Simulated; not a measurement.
# CH₄OSSi: two torsions, part 2 of 2

How does the energy of CH4OSSi, SMILES O[SiH2]C=S change over two coordinates at once? A grid of runs gives the map.

RHF/def2-TZVP.

## (4) The run at (0°, 0°)

The input, input.yaml:

```yaml
crystal:
  periodic: [false, false, false]
  atoms:
    - { symbol: O, position_ang: [-1.418131, 0.960915, 0.068128] }
    - { symbol: Si, position_ang: [0.183276, 0.755555, 0.107591] }
    - { symbol: C, position_ang: [0.596465, -1.08018, -0.12912] }
    - { symbol: S, position_ang: [-0.520506, -2.209272, -0.33285] }
    - { symbol: H, position_ang: [-1.970272, 0.207157, -0.059672] }
    - { symbol: H, position_ang: [0.742531, 1.180353, 1.402211] }
    - { symbol: H, position_ang: [0.84276, 1.509669, -0.972028] }
    - { symbol: H, position_ang: [1.635414, -1.383136, -0.126785] }
basis:
  gaussian: { orbitals: def2-TZVP }
hamiltonian:
  xc: hf
output:
  forces: true
```

Started as:

```bash
$ dft run input.yaml --threads 1 --pin off --max-ram 2560MiB --backend cpu --events-out ev --progress --plain --runs-dir out
```

What it wrote:

```text
Warning: RAYON_NUM_THREADS=1 ignored (pool sized by the plan → 1); use --threads N
Engine: dft, aarch64-unknown-linux-gnu
Functional definition: HF
  exchange = exact_x
  correlation = 0
1221 factors; their error is unknown
mean field evaluation 1: about -21809.8702 eV, gradient 3.6e1 eV
mean field evaluation 2: about -21811.9609 eV, gradient 2.2e1 eV
mean field evaluation 4: about -21812.7799 eV, gradient 6.0e-1 eV
mean field evaluation 8: about -21813.0738 eV, gradient 5.2e-1 eV
mean field -21813.07404994 eV, -801.6156859026 hartree, gradient 1.7e-5 eV, S^2 0.000000; 0 other end points of the search recorded, 0 dependent functions left out
the calculation of the forces begins
reference -21813.07404994 eV, -801.6156859026 hartree; 24, 24 occupied and 136, 136 virtual orbitals, 1221 factors
Total energy: -21813.07404994 eV, -801.6156859026 hartree
Atom 0 at    -1.418131     0.960915     0.068128 Å, force    -0.000003     0.000110     0.000450 eV/Å
Atom 1 at     0.183276     0.755555     0.107591 Å, force    -0.000667    -0.000203    -0.000154 eV/Å
Atom 2 at     0.596465    -1.080180    -0.129120 Å, force    -0.000300     0.000084     0.000070 eV/Å
Atom 3 at    -0.520506    -2.209272    -0.332850 Å, force     0.000478     0.000125    -0.000081 eV/Å
Atom 4 at    -1.970272     0.207157    -0.059672 Å, force     0.000155     0.000049     0.000160 eV/Å
Atom 5 at     0.742531     1.180353     1.402211 Å, force    -0.000527     0.000633     0.000103 eV/Å
Atom 6 at     0.842760     1.509669    -0.972028 Å, force     0.000629     0.000087    -0.000168 eV/Å
Atom 7 at     1.635414    -1.383136    -0.126785 Å, force     0.000236    -0.000884    -0.000379 eV/Å
Dipole moment:     0.258620     0.010285     0.012410 e Å
```

It took 4.1 s on 1 thread of Arm Neoverse V2, shared host; peak memory 0.32 GiB.

Energy on the map's scale: 0.0 kJ/mol.

## (5) Point (20°, 60°)

The input, input.yaml:

```yaml
crystal:
  periodic: [false, false, false]
  atoms:
    - { symbol: O, position_ang: [-1.418131, 0.960915, 0.068128] }
    - { symbol: Si, position_ang: [0.183276, 0.755555, 0.107591] }
    - { symbol: C, position_ang: [0.635297, -0.890628, -0.718509] }
    - { symbol: S, position_ang: [0.289397, -1.227504, -2.24522] }
    - { symbol: H, position_ang: [-1.970272, 0.207157, -0.059672] }
    - { symbol: H, position_ang: [0.680773, 0.716269, 1.493309] }
    - { symbol: H, position_ang: [0.875432, 1.831768, -0.621703] }
    - { symbol: H, position_ang: [1.15143, -1.640725, -0.133562] }
basis:
  gaussian: { orbitals: def2-TZVP }
hamiltonian:
  xc: hf
output:
  forces: true
```

Started as:

```bash
$ dft run input.yaml --threads 1 --pin off --max-ram 2560MiB --backend cpu --events-out ev --progress --plain --runs-dir out
```

What it wrote:

```text
Warning: RAYON_NUM_THREADS=1 ignored (pool sized by the plan → 1); use --threads N
[... 4 set-up lines as earlier in the session ...]
1221 factors; their error is unknown
mean field evaluation 1: about -21809.8286 eV, gradient 3.6e1 eV
mean field evaluation 2: about -21811.8401 eV, gradient 2.2e1 eV
mean field evaluation 4: about -21812.6318 eV, gradient 5.8e-1 eV
mean field evaluation 8: about -21812.9251 eV, gradient 5.2e-1 eV
mean field -21812.92531806 eV, -801.6102201069 hartree, gradient 1.7e-5 eV, S^2 0.000000; 0 other end points of the search recorded, 0 dependent functions left out
the calculation of the forces begins
reference -21812.92531806 eV, -801.6102201069 hartree; 24, 24 occupied and 136, 136 virtual orbitals, 1221 factors
Total energy: -21812.92531806 eV, -801.6102201069 hartree
Atom 0 at    -1.418131     0.960915     0.068128 Å, force    -0.265619    -0.117613    -0.024857 eV/Å
Atom 1 at     0.183276     0.755555     0.107591 Å, force     0.381383     0.078493    -0.087031 eV/Å
Atom 2 at     0.635297    -0.890628    -0.718509 Å, force     0.046199    -0.143582    -0.011676 eV/Å
Atom 3 at     0.289397    -1.227504    -2.245220 Å, force    -0.011972     0.013816     0.069174 eV/Å
Atom 4 at    -1.970272     0.207157    -0.059672 Å, force    -0.016832     0.205127    -0.012515 eV/Å
Atom 5 at     0.680773     0.716269     1.493309 Å, force    -0.010557    -0.021282     0.053844 eV/Å
Atom 6 at     0.875432     1.831768    -0.621703 Å, force    -0.155535     0.005812     0.051067 eV/Å
Atom 7 at     1.151430    -1.640725    -0.133562 Å, force     0.032931    -0.020770    -0.038005 eV/Å
Dipole moment:     0.022641    -0.187782     0.329251 e Å
```

Wall time 4.3 s (1 thread of Arm Neoverse V2, shared host); peak memory 0.32 GiB.

Energy on the map's scale: 14.4 kJ/mol.

## (6) The run at (−80°, −180°)

The input, input.yaml:

```yaml
crystal:
  periodic: [false, false, false]
  atoms:
    - { symbol: O, position_ang: [-1.418131, 0.960915, 0.068128] }
    - { symbol: Si, position_ang: [0.183276, 0.755555, 0.107591] }
    - { symbol: C, position_ang: [0.703453, 0.128717, 1.820241] }
    - { symbol: S, position_ang: [2.224061, -0.183383, 2.213082] }
    - { symbol: H, position_ang: [-1.970272, 0.207157, -0.059672] }
    - { symbol: H, position_ang: [0.888785, 2.024164, -0.141711] }
    - { symbol: H, position_ang: [0.616385, -0.239495, -0.888137] }
    - { symbol: H, position_ang: [-0.060837, -0.026943, 2.570463] }
basis:
  gaussian: { orbitals: def2-TZVP }
hamiltonian:
  xc: hf
output:
  forces: true
```

Started as:

```bash
$ dft run input.yaml --threads 1 --pin off --max-ram 2560MiB --backend cpu --events-out ev --progress --plain --runs-dir out
```

What it wrote:

```text
Warning: RAYON_NUM_THREADS=1 ignored (pool sized by the plan → 1); use --threads N
[... 4 set-up lines as earlier in the session ...]
1221 factors; their error is unknown
mean field evaluation 1: about -21809.8241 eV, gradient 3.6e1 eV
mean field evaluation 2: about -21811.8747 eV, gradient 2.2e1 eV
mean field evaluation 4: about -21812.6774 eV, gradient 5.5e-1 eV
mean field evaluation 8: about -21812.9709 eV, gradient 5.2e-1 eV
mean field -21812.97113988 eV, -801.6119040276 hartree, gradient 1.8e-5 eV, S^2 0.000000; 0 other end points of the search recorded, 0 dependent functions left out
the calculation of the forces begins
reference -21812.97113988 eV, -801.6119040276 hartree; 24, 24 occupied and 136, 136 virtual orbitals, 1221 factors
Total energy: -21812.97113988 eV, -801.6119040276 hartree
Atom 0 at    -1.418131     0.960915     0.068128 Å, force    -0.423958    -0.051394    -0.081690 eV/Å
Atom 1 at     0.183276     0.755555     0.107591 Å, force     0.766183    -0.070884     0.017501 eV/Å
Atom 2 at     0.703453     0.128717     1.820241 Å, force     0.073900    -0.059432     0.095809 eV/Å
Atom 3 at     2.224061    -0.183383     2.213082 Å, force    -0.091193     0.038713    -0.084500 eV/Å
Atom 4 at    -1.970272     0.207157    -0.059672 Å, force    -0.014541     0.190970    -0.005208 eV/Å
Atom 5 at     0.888785     2.024164    -0.141711 Å, force    -0.253438     0.002771     0.034175 eV/Å
Atom 6 at     0.616385    -0.239495    -0.888137 Å, force    -0.047198    -0.059325     0.003212 eV/Å
Atom 7 at    -0.060837    -0.026943     2.570463 Å, force    -0.009756     0.008581     0.020702 eV/Å
Dipole moment:    -0.484149    -0.183874    -0.154518 e Å
```

Wall time 3.9 s (1 thread of Arm Neoverse V2, shared host); peak memory 0.32 GiB.

Energy on the map's scale: 9.9 kJ/mol.

## (7) All points together

324 points were computed. Energies in kJ/mol, from the relaxed molecule at the same level; the table lists every other line.

```
dihedral O1–Si2–C3–S4 (°) ↓, dihedral H5–O1–Si2–C3 (°) →  −180  −140  −100   −60   −20    20    60   100   140
                                                     140   9.4   9.6   8.8   9.5  13.3  14.5  11.6   9.7   9.4
                                                     100  12.4  12.1  10.3   9.4  12.7  15.0  13.7  12.7  12.5
                                                      60  15.9  14.5  11.6   8.6  10.6  14.4  15.4  16.3  16.7
                                                      20  15.1  13.9  10.5   5.1   1.7   5.4  10.2  13.8  15.4
                                                     −20  15.1  15.4  13.8  10.3   5.4   1.7   5.0  10.5  13.9
                                                     −60  15.9  16.7  16.3  15.4  14.4  10.6   8.6  11.6  14.5
                                                    −100  12.4  12.5  12.7  13.7  15.0  12.7   9.4  10.3  12.1
                                                    −140   9.4   9.3   9.7  11.6  14.5  13.3   9.5   8.8   9.6
                                                    −180   9.0   9.2   9.4  11.2  14.8  14.8  11.2   9.4   9.2
```

On the same grid, dipole moment (D):

```
dihedral O1–Si2–C3–S4 (°) ↓, dihedral H5–O1–Si2–C3 (°) →  −180  −140  −100   −60   −20    20    60   100   140
                                                     140  2.85  2.50  2.09  1.79  1.95  2.36  2.82  3.16  3.15
                                                     100  2.83  2.24  1.53  1.01  1.45  2.18  2.85  3.30  3.27
                                                      60  2.89  2.34  1.58  0.79  1.05  1.82  2.59  3.15  3.24
                                                      20  3.00  2.72  2.18  1.46  1.15  1.45  2.09  2.75  3.06
                                                     −20  3.00  3.06  2.75  2.09  1.45  1.15  1.46  2.18  2.72
                                                     −60  2.89  3.24  3.15  2.59  1.82  1.05  0.79  1.58  2.34
                                                    −100  2.83  3.27  3.30  2.85  2.18  1.45  1.01  1.53  2.24
                                                    −140  2.85  3.15  3.16  2.82  2.36  1.95  1.79  2.09  2.50
                                                    −180  2.86  2.86  2.73  2.46  2.28  2.28  2.46  2.73  2.86
```

Energy (kJ/mol) at eleven even steps along the easiest path on the interpolated surface, from (0°, 0°): 0.0, 0.2, 1.2, 3.7, 6.6, 8.6, 9.3, 9.6, 9.2, 8.7, 8.6.

## (8) Summary of results

What follows sums up all 2 parts.

```
               quantity                                                                  value
           lowest point                                                   (0°, 0°), 0.0 kJ/mol
 highest computed point                              (140°, 60°), 16.7 kJ/mol above the lowest
      dipole moment (D)  0.75 at (−60°, 80°) to 3.35 at (120°, 100°); 1.24 at the lowest point
time for the whole task                                        23 min on 1 thread, shared host
```

What this shows: The lowest computed point is at (0°, 0°), which is the relaxed molecule at the same level itself. There is a further well near (80°, −120°) (8.6 kJ/mol above the lowest at that grid point). The highest computed point, (140°, 60°), lies 16.7 kJ/mol above the lowest. On the interpolated surface the easiest way out of the lowest well to the well at (80°, −120°) passes a barrier of about 9.6 kJ/mol. Round the minimum the valley is somewhat tilted: raising dihedral H5–O1–Si2–C3 shifts the best value of dihedral O1–Si2–C3–S4 downwards (coupling k₁₂/√(k₁₁k₂₂) about 0.6).
